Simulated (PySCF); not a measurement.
# C₃H₂BF₂N: core binding energies at several levels of theory

How much do the core binding energies of C₃H₂BF₂N (`[H]/N=C\C#CB(F)F`) depend on the level of theory, and what does each level cost?

Computed with PySCF 2.14.0, with density-fitted response routines of our own, on a single molecule in the gas phase. Atoms are numbered from 0 throughout.

### 1 Starting geometry

9 atoms, charge 0, multiplicity 1; geometry from: GFN2-xTB. The atoms were then displaced at random by about 0.01 Å, so the start is not that level's minimum.

Bonds of the start (Å): N0–C1 1.28, C1–C2 1.44, C2–C3 1.16, C3–B4 1.55, B4–F5 1.31, B4–F6 1.31, N0–H7 1.01, C1–H8 1.11.

### 2 Relaxing the molecule at PBE0-D3(BJ)/def2-SVP

What the job is given:

```
{"job": {"xc": "PBE0", "basis": "def2-SVP", "d3": "d3bj", "grid": 1, "shake": 0.01, "kind": "geom"}, "charge": 0, "multiplicity": 1}
N      2.625900    -0.593140    -0.136670
C      1.764050     0.106180     0.508650
C      0.348700     0.166580     0.274420
C     -0.780720     0.161360     0.014400
B     -2.300480     0.168590    -0.292060
F     -3.141930    -0.666960     0.270940
F     -2.828830     1.033080    -1.117490
H      2.232200    -1.116310    -0.908300
H      2.138930     0.723480     1.352380
```

Launch:

```console
$ OMP_NUM_THREADS=1 python probes_run.py task.json out
```

One launch serves the whole session: the jobs run in the order shown.

The program printed:

```text
step   0  E = -394.12754198  max force = 0.156572
step   1  E = -394.13560107  max force = 0.023670
step   2  E = -394.13627393  max force = 0.010136
step   3  E = -394.13690849  max force = 0.010838
step   4  E = -394.13727978  max force = 0.009745
step   5  E = -394.13752887  max force = 0.003198
step   6  E = -394.13756759  max force = 0.000846
step   7  E = -394.13757928  max force = 0.001744
step   8  E = -394.13760189  max force = 0.001503
step   9  E = -394.13762410  max force = 0.000474
step  10  E = -394.13763379  max force = 0.000669
step  11  E = -394.13765010  max force = 0.000827
step  12  E = -394.13765175  max force = 0.000267
optimisation converged
```

It took 70 s on 1 thread of Arm Neoverse N1, shared host; peak memory 0.43 GiB.

Along the way:

```tsv
step	energy from step 0 (eV)	largest force component (eV/Å)
0	0.0000	8.0513
1	-0.2193	1.2172
2	-0.2376	0.5212
3	-0.2549	0.5573
4	-0.2650	0.5011
5	-0.2718	0.1644
6	-0.2728	0.0435
7	-0.2731	0.0897
8	-0.2737	0.0773
9	-0.2743	0.0244
10	-0.2746	0.0344
11	-0.2751	0.0425
12	-0.2751	0.0137
```

Close pairs (by a distance rule), those that changed most:

```tsv
bond	before (Å)	after (Å)	change (Å)
C2–C3	1.159	1.220	+0.061
C3–B4	1.550	1.525	-0.026
N0–H7	1.012	1.026	+0.014
N0–C1	1.284	1.273	-0.011
C1–H8	1.111	1.102	-0.008
B4–F6	1.307	1.314	+0.007
C1–C2	1.436	1.434	-0.002
B4–F5	1.313	1.314	+0.001
```

The end geometry stands in the next job.

```tsv
at the end point	value
point group (found at 0.08 Å tolerance)	C1
rotational constants (GHz, main isotopes)	8.419, 0.994, 0.928
dipole moment (D)	0.22
```

### 3 Core holes by ΔSCF: SCAN, X2C

What the job is given:

```
{"job": {"kind": "xps"}, "charge": 0, "multiplicity": 1}
N      2.664471    -0.491713     0.191572
C      1.693892     0.100225     0.763478
C      0.334915     0.120762     0.306022
C     -0.818267     0.132053    -0.092105
B     -2.257371     0.141522    -0.595848
F     -3.131991    -0.739760    -0.165552
F     -2.661125     1.029533    -1.475533
H      2.342684    -0.963620    -0.661237
H      1.888899     0.653629     1.696831
```

With the program's defaults for keys left out, this is: delta-SCF UKS SCAN, pcX-2 on the ionised atom, pcseg-1 elsewhere, spin-free X2C.

The program printed:

```text
ground state, core basis on atom 0 (N), 139 functions
  cycle   1  E = -394.83046165  |g| = 6.81e-01
  cycle   2  E = -394.65957168  |g| = 1.18e+00
  cycle   3  E = -394.90216776  |g| = 2.46e-01
  cycle   4  E = -394.91735825  |g| = 7.09e-02
  cycle   5  E = -394.91835833  |g| = 2.43e-02
  cycle   6  E = -394.91847741  |g| = 5.06e-03
  cycle   7  E = -394.91847902  |g| = 4.79e-03
  cycle   8  E = -394.91848195  |g| = 2.38e-03
  cycle   9  E = -394.91848475  |g| = 4.06e-04
  E(ground) = -394.91630003 Eh
hole in N 1s of atom 0
  cycle   1  E = -379.30733455  |g| = 1.85e+00
  cycle   2  E = -377.89760813  |g| = 2.35e+00
  cycle   3  E = -379.65847284  |g| = 7.98e-01
  cycle   4  E = -379.72128848  |g| = 6.88e-01
  cycle   5  E = -379.99329863  |g| = 2.53e-01
  cycle   6  E = -380.02546852  |g| = 7.20e-02
  cycle   7  E = -380.02848167  |g| = 2.15e-02
  cycle   8  E = -380.02868588  |g| = 8.60e-03
  cycle   9  E = -380.02872305  |g| = 3.50e-03
  cycle  10  E = -380.02873493  |g| = 2.55e-03
  cycle  11  E = -380.02874142  |g| = 1.08e-03
  cycle  12  E = -380.02874669  |g| = 6.73e-04
  cycle  13  E = -380.02874956  |g| = 5.21e-04
  cycle  14  E = -380.02874855  |g| = 3.35e-04
  E(ion) = -380.02660806 Eh   <S^2> = 0.7871   hole on atom = 1.000   binding energy = 405.169 eV
ground state, core basis on atom 1 (C), 139 functions
  cycle   1  E = -394.90959095  |g| = 5.82e-02
  cycle   2  E = -394.90921346  |g| = 4.19e-02
  cycle   3  E = -394.90864141  |g| = 6.08e-02
  cycle   4  E = -394.90965187  |g| = 9.79e-03
  cycle   5  E = -394.90967566  |g| = 2.53e-03
  cycle   6  E = -394.90967693  |g| = 4.97e-04
  E(ground) = -394.90898921 Eh
hole in C 1s of atom 1
  cycle   1  E = -383.57117634  |g| = 1.50e+00
  cycle   2  E = -380.32471558  |g| = 2.53e+00
  cycle   3  E = -381.41870404  |g| = 1.92e+00
  cycle   4  E = -383.87643504  |g| = 7.26e-01
  cycle   5  E = -383.98119056  |g| = 5.09e-01
  cycle   6  E = -384.12699280  |g| = 8.02e-02
  cycle   7  E = -384.13052133  |g| = 4.25e-02
  cycle   8  E = -384.13128367  |g| = 3.77e-02
  cycle   9  E = -384.13217860  |g| = 1.54e-02
  cycle  10  E = -384.13256300  |g| = 1.07e-02
  cycle  11  E = -384.13312245  |g| = 8.58e-03
  cycle  12  E = -384.13354411  |g| = 5.25e-03
  cycle  13  E = -384.13367151  |g| = 3.82e-03
  cycle  14  E = -384.13368705  |g| = 2.98e-03
  cycle  15  E = -384.13369528  |g| = 1.67e-03
  cycle  16  E = -384.13369807  |g| = 1.09e-03
  cycle  17  E = -384.13369942  |g| = 6.61e-04
  cycle  18  E = -384.13370053  |g| = 5.58e-04
  cycle  19  E = -384.13369975  |g| = 3.87e-04
  E(ion) = -384.13183201 Eh   <S^2> = 0.9436   hole on atom = 1.000   binding energy = 293.261 eV
ground state, core basis on atom 2 (C), 139 functions
  cycle   1  E = -394.91035153  |g| = 6.07e-02
  cycle   2  E = -394.90962591  |g| = 5.74e-02
  cycle   3  E = -394.90944388  |g| = 6.14e-02
  cycle   4  E = -394.91046623  |g| = 1.15e-02
  cycle   5  E = -394.91049848  |g| = 3.64e-03
  cycle   6  E = -394.91050199  |g| = 6.20e-04
  cycle   7  E = -394.91050271  |g| = 1.49e-04
  E(ground) = -394.91090120 Eh
hole in C 1s of atom 2
  cycle   1  E = -383.61236913  |g| = 1.51e+00
  cycle   2  E = -382.09428661  |g| = 2.27e+00
  cycle   3  E = -383.85408976  |g| = 8.48e-01
  cycle   4  E = -384.06891341  |g| = 4.86e-01
  cycle   5  E = -384.14708143  |g| = 2.81e-01
  cycle   6  E = -384.18201443  |g| = 9.87e-02
  cycle   7  E = -384.18756329  |g| = 3.90e-02
  cycle   8  E = -384.18840112  |g| = 1.60e-02
  cycle   9  E = -384.18873779  |g| = 1.00e-02
  cycle  10  E = -384.18904364  |g| = 6.98e-03
  cycle  11  E = -384.18925060  |g| = 4.20e-03
  cycle  12  E = -384.18932788  |g| = 2.81e-03
  cycle  13  E = -384.18936198  |g| = 2.35e-03
  cycle  14  E = -384.18937764  |g| = 1.83e-03
  cycle  15  E = -384.18939183  |g| = 1.02e-03
  cycle  16  E = -384.18939374  |g| = 1.24e-03
  cycle  17  E = -384.18939359  |g| = 4.92e-04
  E(ion) = -384.18853954 Eh   <S^2> = 0.9124   hole on atom = 1.000   binding energy = 291.770 eV
ground state, core basis on atom 3 (C), 139 functions
  cycle   1  E = -394.91012988  |g| = 6.32e-02
  cycle   2  E = -394.90837973  |g| = 8.61e-02
  cycle   3  E = -394.90953501  |g| = 5.46e-02
  cycle   4  E = -394.91035200  |g| = 8.31e-03
  cycle   5  E = -394.91036886  |g| = 2.54e-03
  cycle   6  E = -394.91037243  |g| = 6.82e-04
  cycle   7  E = -394.91036955  |g| = 1.84e-04
  E(ground) = -394.91033965 Eh
hole in C 1s of atom 3
  cycle   1  E = -383.63275881  |g| = 1.51e+00
  cycle   2  E = -379.96437546  |g| = 2.69e+00
  cycle   3  E = -383.37145048  |g| = 1.24e+00
  cycle   4  E = -384.15390559  |g| = 3.54e-01
  cycle   5  E = -384.15818754  |g| = 3.28e-01
  cycle   6  E = -384.20916182  |g| = 6.76e-02
  cycle   7  E = -384.21126626  |g| = 3.61e-02
  cycle   8  E = -384.21206042  |g| = 1.28e-02
  cycle   9  E = -384.21234622  |g| = 8.41e-03
  cycle  10  E = -384.21253199  |g| = 7.81e-03
  cycle  11  E = -384.21271447  |g| = 3.86e-03
  cycle  12  E = -384.21278054  |g| = 2.38e-03
  cycle  13  E = -384.21281170  |g| = 1.40e-03
  cycle  14  E = -384.21282274  |g| = 8.75e-04
  cycle  15  E = -384.21282513  |g| = 7.96e-04
  cycle  16  E = -384.21282477  |g| = 3.05e-04
  E(ion) = -384.21166227 Eh   <S^2> = 0.8848   hole on atom = 1.000   binding energy = 291.126 eV
ground state, core basis on atom 4 (B), 139 functions
  cycle   1  E = -394.90774063  |g| = 6.55e-02
  cycle   2  E = -394.90545373  |g| = 1.08e-01
  cycle   3  E = -394.90773628  |g| = 4.48e-02
  cycle   4  E = -394.90821796  |g| = 1.89e-02
  cycle   5  E = -394.90829127  |g| = 3.15e-03
  cycle   6  E = -394.90829407  |g| = 6.16e-04
  cycle   7  E = -394.90829571  |g| = 2.80e-04
  E(ground) = -394.90868377 Eh
hole in B 1s of atom 4
  cycle   1  E = -387.16595911  |g| = 1.17e+00
  cycle   2  E = -383.92704543  |g| = 2.38e+00
  cycle   3  E = -386.75930592  |g| = 1.11e+00
  cycle   4  E = -387.49396439  |g| = 3.35e-01
  cycle   5  E = -387.36254069  |g| = 5.32e-01
  cycle   6  E = -387.53907032  |g| = 1.49e-01
  cycle   7  E = -387.54379519  |g| = 1.15e-01
  cycle   8  E = -387.55013845  |g| = 4.42e-02
  cycle   9  E = -387.55119251  |g| = 9.35e-03
  cycle  10  E = -387.55127787  |g| = 5.65e-03
  cycle  11  E = -387.55130592  |g| = 4.42e-03
  cycle  12  E = -387.55131879  |g| = 4.41e-03
  cycle  13  E = -387.55133517  |g| = 1.50e-03
  cycle  14  E = -387.55133813  |g| = 6.14e-04
  cycle  15  E = -387.55133788  |g| = 5.25e-04
  cycle  16  E = -387.55133786  |g| = 3.60e-04
  E(ion) = -387.55514361 Eh   <S^2> = 0.8731   hole on atom = 1.000   binding energy = 200.100 eV
ground state, core basis on atom 5 (F), 139 functions
  cycle   1  E = -394.95010636  |g| = 1.26e-01
  cycle   2  E = -394.94879367  |g| = 1.08e-01
  cycle   3  E = -394.94948969  |g| = 7.65e-02
  cycle   4  E = -394.95020132  |g| = 3.52e-02
  cycle   5  E = -394.95053679  |g| = 1.72e-03
  cycle   6  E = -394.95053652  |g| = 6.80e-04
  cycle   7  E = -394.95053665  |g| = 1.08e-04
  E(ground) = -394.95209743 Eh
hole in F 1s of atom 5
  cycle   1  E = -368.56005592  |g| = 2.58e+00
  cycle   2  E = -366.99118514  |g| = 2.51e+00
  cycle   3  E = -367.62684396  |g| = 1.64e+00
  cycle   4  E = -369.29031871  |g| = 5.53e-01
  cycle   5  E = -369.38786454  |g| = 3.20e-01
  cycle   6  E = -369.42242258  |g| = 2.01e-01
  cycle   7  E = -369.44223661  |g| = 5.35e-02
  cycle   8  E = -369.44399344  |g| = 9.41e-03
  cycle   9  E = -369.44401923  |g| = 6.24e-03
  cycle  10  E = -369.44403254  |g| = 1.28e-03
  cycle  11  E = -369.44403319  |g| = 3.26e-04
  E(ion) = -369.45277433 Eh   <S^2> = 0.7564   hole on atom = 1.000   binding energy = 693.872 eV
```

Wall time 44 s (1 thread of Arm Neoverse N1, shared host); peak memory 0.45 GiB.

Binding energies by hole, beside the orbital energy of the ground state; the difference holds orbital relaxation and, for a density functional, its self-interaction error:

```tsv
hole	stands for	environment	ΔSCF (eV)	−ε (eV)	⟨S²⟩
N1s on N0	N0	imine nitrogen	405.17	386.6	0.787
C1s on C1	C1	C=N carbon	293.26 (doubtful)	276.2	0.944
C1s on C2	C2	alkyne carbon	291.77 (doubtful)	275.1	0.912
C1s on C3	C3	alkyne carbon	291.13 (doubtful)	274.5	0.885
B1s on B4	B4	boron bonded to C, 2 F	200.10 (doubtful)	183.8	0.873
F1s on F5	F5, F6	fluorine bonded to B	693.87	667.7	0.756
```

Each hole run stands for the others of its class of like atoms.

Doubtful: the ion did not converge, its hole moved, or its ⟨S²⟩ is well above 0.75.

### 4 X-ray photoelectron lines: B3LYP, X2C

The job, as its differences from that of step 3:

```diff
@@ -1,2 +1,2 @@
-{"job": {"kind": "xps"}, "charge": 0, "multiplicity": 1}
+{"job": {"kind": "xps", "xc": "B3LYP"}, "charge": 0, "multiplicity": 1}
 N      2.664471    -0.491713     0.191572
```

Method: delta-SCF UKS B3LYP, pcX-2 on the ionised atom, pcseg-1 elsewhere, spin-free X2C.

The program printed:

```text
ground state, core basis on atom 0 (N), 139 functions
  cycle   1  E = -394.97942507  |g| = 6.78e-01
  cycle   2  E = -394.82993871  |g| = 1.13e+00
  cycle   3  E = -395.05982206  |g| = 1.79e-01
  cycle   4  E = -395.06710332  |g| = 6.03e-02
  cycle   5  E = -395.06779148  |g| = 1.78e-02
  cycle   6  E = -395.06785320  |g| = 6.88e-03
  cycle   7  E = -395.06786280  |g| = 2.91e-03
  cycle   8  E = -395.06786525  |g| = 4.28e-04
  E(ground) = -395.06778834 Eh
hole in N 1s of atom 0
  cycle   1  E = -379.46506579  |g| = 1.86e+00
  cycle   2  E = -378.36207899  |g| = 2.27e+00
  cycle   3  E = -379.95907638  |g| = 6.28e-01
  cycle   4  E = -379.98206761  |g| = 5.68e-01
  cycle   5  E = -380.16473924  |g| = 1.59e-01
  cycle   6  E = -380.17647220  |g| = 4.61e-02
  cycle   7  E = -380.17757962  |g| = 1.27e-02
  cycle   8  E = -380.17764702  |g| = 3.32e-03
  cycle   9  E = -380.17765559  |g| = 1.41e-03
  cycle  10  E = -380.17765813  |g| = 9.63e-04
  cycle  11  E = -380.17765971  |g| = 2.82e-04
  E(ion) = -380.17755806 Eh   <S^2> = 0.7676   hole on atom = 1.000   binding energy = 405.184 eV
ground state, core basis on atom 1 (C), 139 functions
  cycle   1  E = -395.05918707  |g| = 4.90e-02
  cycle   2  E = -395.05857834  |g| = 5.87e-02
  cycle   3  E = -395.05919737  |g| = 2.72e-02
  cycle   4  E = -395.05935516  |g| = 7.36e-03
  cycle   5  E = -395.05936520  |g| = 2.29e-03
  cycle   6  E = -395.05936852  |g| = 1.83e-04
  E(ground) = -395.05945169 Eh
hole in C 1s of atom 1
  cycle   1  E = -383.72641263  |g| = 1.51e+00
  cycle   2  E = -382.31854476  |g| = 2.16e+00
  cycle   3  E = -383.99896600  |g| = 7.10e-01
  cycle   4  E = -384.11449314  |g| = 5.56e-01
  cycle   5  E = -384.26263597  |g| = 1.81e-01
  cycle   6  E = -384.27474828  |g| = 6.26e-02
  cycle   7  E = -384.27643288  |g| = 2.50e-02
  cycle   8  E = -384.27675753  |g| = 9.47e-03
  cycle   9  E = -384.27685166  |g| = 4.06e-03
  cycle  10  E = -384.27691724  |g| = 2.96e-03
  cycle  11  E = -384.27699899  |g| = 1.72e-03
  cycle  12  E = -384.27701347  |g| = 8.02e-04
  cycle  13  E = -384.27701549  |g| = 3.86e-04
  E(ion) = -384.27709378 Eh   <S^2> = 0.7911   hole on atom = 1.000   binding energy = 293.403 eV
ground state, core basis on atom 2 (C), 139 functions
  cycle   1  E = -395.06032972  |g| = 4.56e-02
  cycle   2  E = -395.06015656  |g| = 3.32e-02
  cycle   3  E = -395.06015118  |g| = 3.29e-02
  cycle   4  E = -395.06041101  |g| = 8.50e-03
  cycle   5  E = -395.06042926  |g| = 7.09e-04
  cycle   6  E = -395.06042920  |g| = 3.03e-04
  E(ground) = -395.06066288 Eh
hole in C 1s of atom 2
  cycle   1  E = -383.76703164  |g| = 1.52e+00
  cycle   2  E = -382.61052257  |g| = 2.13e+00
  cycle   3  E = -384.09893125  |g| = 7.28e-01
  cycle   4  E = -384.27841466  |g| = 3.38e-01
  cycle   5  E = -384.32703000  |g| = 9.74e-02
  cycle   6  E = -384.33023991  |g| = 4.05e-02
  cycle   7  E = -384.33108672  |g| = 1.58e-02
  cycle   8  E = -384.33124085  |g| = 5.78e-03
  cycle   9  E = -384.33129659  |g| = 3.66e-03
  cycle  10  E = -384.33134445  |g| = 1.68e-03
  cycle  11  E = -384.33135820  |g| = 6.09e-04
  cycle  12  E = -384.33135990  |g| = 2.57e-04
  E(ion) = -384.33158448 Eh   <S^2> = 0.7918   hole on atom = 1.000   binding energy = 291.953 eV
ground state, core basis on atom 3 (C), 139 functions
  cycle   1  E = -395.06010503  |g| = 4.70e-02
  cycle   2  E = -395.05934537  |g| = 5.95e-02
  cycle   3  E = -395.05999963  |g| = 3.09e-02
  cycle   4  E = -395.06024780  |g| = 1.61e-03
  cycle   5  E = -395.06024804  |g| = 4.17e-04
  E(ground) = -395.06034729 Eh
hole in C 1s of atom 3
  cycle   1  E = -383.78718635  |g| = 1.52e+00
  cycle   2  E = -381.19227157  |g| = 2.57e+00
  cycle   3  E = -383.86309036  |g| = 9.88e-01
  cycle   4  E = -384.25681772  |g| = 4.69e-01
  cycle   5  E = -384.32756061  |g| = 2.44e-01
  cycle   6  E = -384.35474147  |g| = 4.65e-02
  cycle   7  E = -384.35576741  |g| = 2.22e-02
  cycle   8  E = -384.35602288  |g| = 5.94e-03
  cycle   9  E = -384.35606581  |g| = 2.62e-03
  cycle  10  E = -384.35608871  |g| = 2.23e-03
  cycle  11  E = -384.35609874  |g| = 9.39e-04
  cycle  12  E = -384.35610041  |g| = 2.29e-04
  E(ion) = -384.35621012 Eh   <S^2> = 0.7849   hole on atom = 1.000   binding energy = 291.274 eV
ground state, core basis on atom 4 (B), 139 functions
  cycle   1  E = -395.06030927  |g| = 4.08e-02
  cycle   2  E = -395.06029374  |g| = 3.09e-02
  cycle   3  E = -395.06043766  |g| = 1.31e-02
  cycle   4  E = -395.06046054  |g| = 3.80e-03
  cycle   5  E = -395.06046478  |g| = 1.78e-03
  cycle   6  E = -395.06046510  |g| = 2.38e-04
  E(ground) = -395.06028982 Eh
hole in B 1s of atom 4
  cycle   1  E = -387.30402403  |g| = 1.17e+00
  cycle   2  E = -384.60226492  |g| = 2.19e+00
  cycle   3  E = -387.06525489  |g| = 1.02e+00
  cycle   4  E = -387.64680769  |g| = 2.83e-01
  cycle   5  E = -387.67409535  |g| = 1.74e-01
  cycle   6  E = -387.68774545  |g| = 6.98e-02
  cycle   7  E = -387.68968510  |g| = 2.68e-02
  cycle   8  E = -387.69004595  |g| = 1.16e-02
  cycle   9  E = -387.69011705  |g| = 6.30e-03
  cycle  10  E = -387.69014650  |g| = 1.61e-03
  cycle  11  E = -387.69015482  |g| = 1.04e-03
  cycle  12  E = -387.69016008  |g| = 7.13e-04
  cycle  13  E = -387.69016054  |g| = 3.41e-04
  E(ion) = -387.68997893 Eh   <S^2> = 0.7830   hole on atom = 1.000   binding energy = 200.556 eV
ground state, core basis on atom 5 (F), 139 functions
  cycle   1  E = -395.10684301  |g| = 8.65e-02
  cycle   2  E = -395.10639942  |g| = 6.42e-02
  cycle   3  E = -395.10664306  |g| = 4.74e-02
  cycle   4  E = -395.10700643  |g| = 1.70e-02
  cycle   5  E = -395.10707762  |g| = 1.53e-03
  cycle   6  E = -395.10707780  |g| = 2.16e-04
  E(ground) = -395.10701586 Eh
hole in F 1s of atom 5
  cycle   1  E = -368.72660777  |g| = 2.60e+00
  cycle   2  E = -368.59611053  |g| = 2.14e+00
  cycle   3  E = -369.41445294  |g| = 6.22e-01
  cycle   4  E = -369.37014777  |g| = 6.61e-01
  cycle   5  E = -369.61223581  |g| = 1.01e-01
  cycle   6  E = -369.61479030  |g| = 8.00e-02
  cycle   7  E = -369.61733600  |g| = 3.12e-02
  cycle   8  E = -369.61778689  |g| = 6.15e-03
  cycle   9  E = -369.61780421  |g| = 2.27e-03
  cycle  10  E = -369.61780641  |g| = 5.96e-04
  cycle  11  E = -369.61780629  |g| = 1.43e-04
  E(ion) = -369.61772422 Eh   <S^2> = 0.7543   hole on atom = 1.000   binding energy = 693.599 eV
```

Run time: 55 s. Hardware: 1 thread of Arm Neoverse N1, shared host; peak memory 0.53 GiB.

The holes in one table. −ε is the ground-state orbital energy:

```tsv
hole	stands for	environment	ΔSCF (eV)	−ε (eV)	⟨S²⟩
N1s on N0	N0	imine nitrogen	405.18	390.4	0.768
C1s on C1	C1	C=N carbon	293.40	279.5	0.791
C1s on C2	C2	alkyne carbon	291.95	278.4	0.792
C1s on C3	C3	alkyne carbon	291.27	277.8	0.785
B1s on B4	B4	boron bonded to C, 2 F	200.56	187.4	0.783
F1s on F5	F5, F6	fluorine bonded to B	693.60	673.1	0.754
```

Each hole run stands for the others of its class of like atoms.

(Continued in part 2 of 4.)
